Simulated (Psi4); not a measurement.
# MP2/aug-cc-pVTZ run of GeH2 (SMILES [H][Ge][H])

What is the vertical electron affinity of GeH2 at MP2/aug-cc-pVTZ? 

The calculation is run with Psi4 1.11.

2 further runs of the same task are left out: 2 set aside as unsound or not needed.

## (1) The molecule

GeH2 has 3 atoms, charge 0, and is taken as a singlet. As SMILES, `[H][Ge][H]`. The shape comes from GFN2-xTB, which is rough for such elements, and wasn't checked as a minimum.

Bond lengths: Ge1–H2 1.609 Å, Ge1–H3 1.607 Å. Angles: H2–Ge1–H3 86.5°.

## (2) A single-point energy at MP2/aug-cc-pVTZ

geh2.in reads:

```
memory 1600 MB

molecule mol {
  0 1
  Ge
  H 1 r2
  H 1 r3 2 a3

  r2 = 1.608908
  r3 = 1.60716
  a3 = 86.46013
  units angstrom
  symmetry c1
}

set {
  basis aug-cc-pVTZ
  reference rhf
  puream true
  e_convergence 1e-09
  d_convergence 1e-08
  scf_type pk
  num_frozen_docc 9
  mp2_type conv
}

energy('mp2')
```

Command:

```sh
$ psi4 geh2.in geh2.out -n 1
```

geh2.out:

```text
[...]
  Running in c1 symmetry.
[...]
  Nuclear repulsion =   21.301571922213796
[...]
  Multiplicity = 1
[...]
  Nalpha       = 17
  Nbeta        = 17
[...]
    Number of basis functions: 105
[...]
   @RHF iter   1: -2075.57028492841255   -3.48170e+00   1.83841e-02 DIIS/ADIIS
[...]
   @RHF iter   9: -2076.51464155593339   -1.36879e-10   9.96800e-09 DIIS
[...]
    Orbital Energies [Eh]
    ---------------------
    Doubly Occupied:
       1A   -405.241723     2A    -52.147600     3A    -46.235263
       4A    -46.233253     5A    -46.232723     6A     -7.189579
       7A     -5.167183     8A     -5.159804     9A     -5.157301
      10A     -1.642903    11A     -1.639614    12A     -1.636415
      13A     -1.630151    14A     -1.626546    15A     -0.671727
      16A     -0.427771    17A     -0.344010
[...]
  @RHF Final Energy: -2076.51464155593339
   => Energetics <=
    Nuclear Repulsion Energy =             21.3015719222137960
    One-Electron Energy =               -2938.8652942392041041
    Two-Electron Energy =                 841.0490807610568709
    Total Energy =                      -2076.5146415559333946
[...]
 Multipole Moments:
 ------------------------------------------------------------------------------------
     Multipole            Electronic (a.u.)      Nuclear  (a.u.)        Total (a.u.)
 ------------------------------------------------------------------------------------
 L = 1.  Multiply by 2.5417464519 to convert [e a0] to [Debye]
 Dipole X            :          1.7160144           -1.6634423            0.0525721
 Dipole Y            :          1.8296380           -1.7713371            0.0583009
 Dipole Z            :         -0.0000000            0.0000000           -0.0000000
 Magnitude           :                                                    0.0785036
[...]
	SCS-MP2 Total Energy (a.u.)        : -2076.70127581612087
	SOS-MP2 Total Energy (a.u.)        : -2076.68725969653133
	SCSN-MP2 Total Energy (a.u.)       : -2076.58864666736599
[...]
	SOS-PI-MP2 Total Energy (a.u.)     : -2076.71602938663091
[...]
	MP2 Total Energy (a.u.)            : -2076.70053836519992
[...]
```

It took 33 s on 1 thread of Intel Xeon Platinum 8259CL at 2.50GHz (Skylake/Cascade Lake), shared host; peak memory 1.2 GiB.

## (3) The doublet anion at the same level

geh2.xyz reads:

```xyz
3
GeH2
Ge     0.004590    -0.009050    -0.781020
H      1.098840    -0.017820     0.398440
H     -1.103430     0.026870     0.382580
```

geh2.py reads:

```python
import psi4

psi4.set_memory(1600000000)
psi4.set_num_threads(1)
psi4.core.set_output_file('psi4.out', False)

with open('geh2.xyz') as f:
    atoms = ''.join(f.readlines()[2:])
m = psi4.geometry('-1 2\n' + atoms + 'symmetry c1')

psi4.set_options({
    'basis': 'aug-cc-pVTZ',
    'reference': 'uhf',
    'puream': True,
    'e_convergence': 1e-09,
    'd_convergence': 1e-08,
    'scf_type': 'pk',
    'num_frozen_docc': 9,
    'mp2_type': 'conv',
    'maxiter': 200,
})

e, wfn = psi4.energy('mp2', return_wfn=True)
print(f'total energy {e:.8f} hartree = {e * 27.211386:.5f} eV')
for k, v in sorted(psi4.core.scalar_variables().items()):
    print(f'{k:45s} {v:18.10f}')
```

Command:

```sh
$ python geh2.py
```

psi4.out:

```text
[...]
  Running in c1 symmetry.
[...]
  Nuclear repulsion =   21.301569509305626
[...]
  Multiplicity = 2
[...]
  Nalpha       = 18
  Nbeta        = 17
[...]
    Number of basis functions: 105
[...]
   @UHF iter   1: -2075.26170905002664   -3.17313e+00   1.97857e-02 ADIIS/DIIS
[...]
   @UHF iter  14: -2076.53753258544020   -5.45697e-12   6.43144e-09 DIIS
[...]
   @S^2 Observed:                7.681626974E-01
[...]
    Orbital Energies [Eh]
    ---------------------
    Alpha Occupied:
       1A   -404.981436     2A    -51.887178     3A    -45.975698
       4A    -45.973613     5A    -45.973058     6A     -6.929849
       7A     -4.907950     8A     -4.902136     9A     -4.899626
      10A     -1.378948    11A     -1.377668    12A     -1.375342
      13A     -1.374825    14A     -1.371736    15A     -0.457368
      16A     -0.202952    17A     -0.122596    18A     -0.045441
    Alpha Virtual:
      19A      0.145383    20A      0.165592    21A      0.170131
      22A      0.181769    23A      0.188519    24A      0.250729
      25A      0.295751    26A      0.299053    27A      0.299214
[...]
  @UHF Final Energy: -2076.53753258544020
   => Energetics <=
    Nuclear Repulsion Energy =             21.3015695093056259
    One-Electron Energy =               -2947.5315384848963731
    Two-Electron Energy =                 849.6924363901507604
    Total Energy =                      -2076.5375325854402035
  UHF NO Occupations:
  HONO-2 :   16  A 1.9993579
  HONO-1 :   17  A 1.9920095
[...]
 Multipole Moments:
 ------------------------------------------------------------------------------------
     Multipole            Electronic (a.u.)      Nuclear  (a.u.)        Total (a.u.)
 ------------------------------------------------------------------------------------
 L = 1.  Multiply by 2.5417464519 to convert [e a0] to [Debye]
 Dipole X            :         -0.0140589            0.0148500            0.0007912
 Dipole Y            :         -2.6348525            2.4299087           -0.2049437
 Dipole Z            :         -0.0000000           -0.0000000           -0.0000000
 Magnitude           :                                                    0.2049453
[...]
	SCS-MP2 Total Energy (a.u.)        : -2076.73630671332148
	SOS-MP2 Total Energy (a.u.)        : -2076.71931183748211
	SCSN-MP2 Total Energy (a.u.)       : -2076.62726552987124
[...]
	SOS-PI-MP2 Total Energy (a.u.)     : -2076.74960837948902
[...]
	MP2 Total Energy (a.u.)            : -2076.73999992299241
[...]
```

Standard output:

```text
total energy -2076.73999992 hartree = -56510.97376 eV
CURRENT CORRELATION ENERGY                         -0.2024673376
CURRENT ENERGY                                  -2076.7399999230
CURRENT REFERENCE ENERGY                        -2076.5375325854
DD SOLVATION ENERGY                                 0.0000000000
HF KINETIC ENERGY                                2076.5643844202
HF POTENTIAL ENERGY                             -4153.1019170057
HF TOTAL ENERGY                                 -2076.5375325854
HF VIRIAL RATIO                                     1.9999870691
MP2 CORRELATION ENERGY                             -0.2024673376
MP2 DOUBLES ENERGY                                 -0.2024673376
MP2 OPPOSITE-SPIN CORRELATION ENERGY               -0.1514827100
MP2 SAME-SPIN CORRELATION ENERGY                   -0.0509846275
MP2 SINGLES ENERGY                                  0.0000000000
MP2 TOTAL ENERGY                                -2076.7399999230
NUCLEAR REPULSION ENERGY                           21.3015695093
ONE-ELECTRON ENERGY                             -2947.5315384849
PCM POLARIZATION ENERGY                             0.0000000000
PE ENERGY                                           0.0000000000
SCF ITERATION ENERGY                            -2076.5375325854
SCF ITERATIONS                                     14.0000000000
SCF TOTAL ENERGY                                -2076.5375325854
SCS(N)-MP2 CORRELATION ENERGY                      -0.0897329444
SCS(N)-MP2 TOTAL ENERGY                         -2076.6272655299
SCS-MP2 CORRELATION ENERGY                         -0.1987741279
SCS-MP2 TOTAL ENERGY                            -2076.7363067133
SCS-MP2-VDW CORRELATION ENERGY                     -0.2193901826
SCS-MP2-VDW TOTAL ENERGY                        -2076.7569227680
SOS-MP2 CORRELATION ENERGY                         -0.1817792520
SOS-MP2 TOTAL ENERGY                            -2076.7193118375
SOS-PI-MP2 CORRELATION ENERGY                      -0.2120757940
SOS-PI-MP2 TOTAL ENERGY                         -2076.7496083795
TWO-ELECTRON ENERGY                               849.6924363902
```

Run time: 32 s. Hardware: 1 thread of Intel Xeon Platinum 8259CL at 2.50GHz (Skylake/Cascade Lake), shared host; peak memory 1.2 GiB.

## (4) Results

Level: MP2/aug-cc-pVTZ, 9 core orbitals frozen.

```
                                                                 quantity           value
                                               singlet GeH2: total energy  -2076.70054 Eh
                        singlet GeH2: HOMO energy (Hartree–Fock orbitals)        -9.36 eV
                        singlet GeH2: LUMO energy (Hartree–Fock orbitals)        -0.16 eV
                      singlet GeH2: HOMO–LUMO gap (Hartree–Fock orbitals)         9.20 eV
                singlet GeH2: correlation energy (9 core orbitals frozen)      -185.9 mEh
                                              doublet anion: total energy  -2076.74000 Eh
doublet anion: HOMO energy (Hartree–Fock orbitals) (highest over α and β)        -1.24 eV
 doublet anion: LUMO energy (Hartree–Fock orbitals) (lowest over α and β)         3.96 eV
               doublet anion: correlation energy (9 core orbitals frozen)      -202.5 mEh
                         doublet anion: ⟨S²⟩ of the reference determinant           0.768
                        vertical electron affinity (to the doublet anion)        1.074 eV
```

What this shows: At fixed nuclei the extra electron is bound by 1.07 eV (25 kcal/mol).
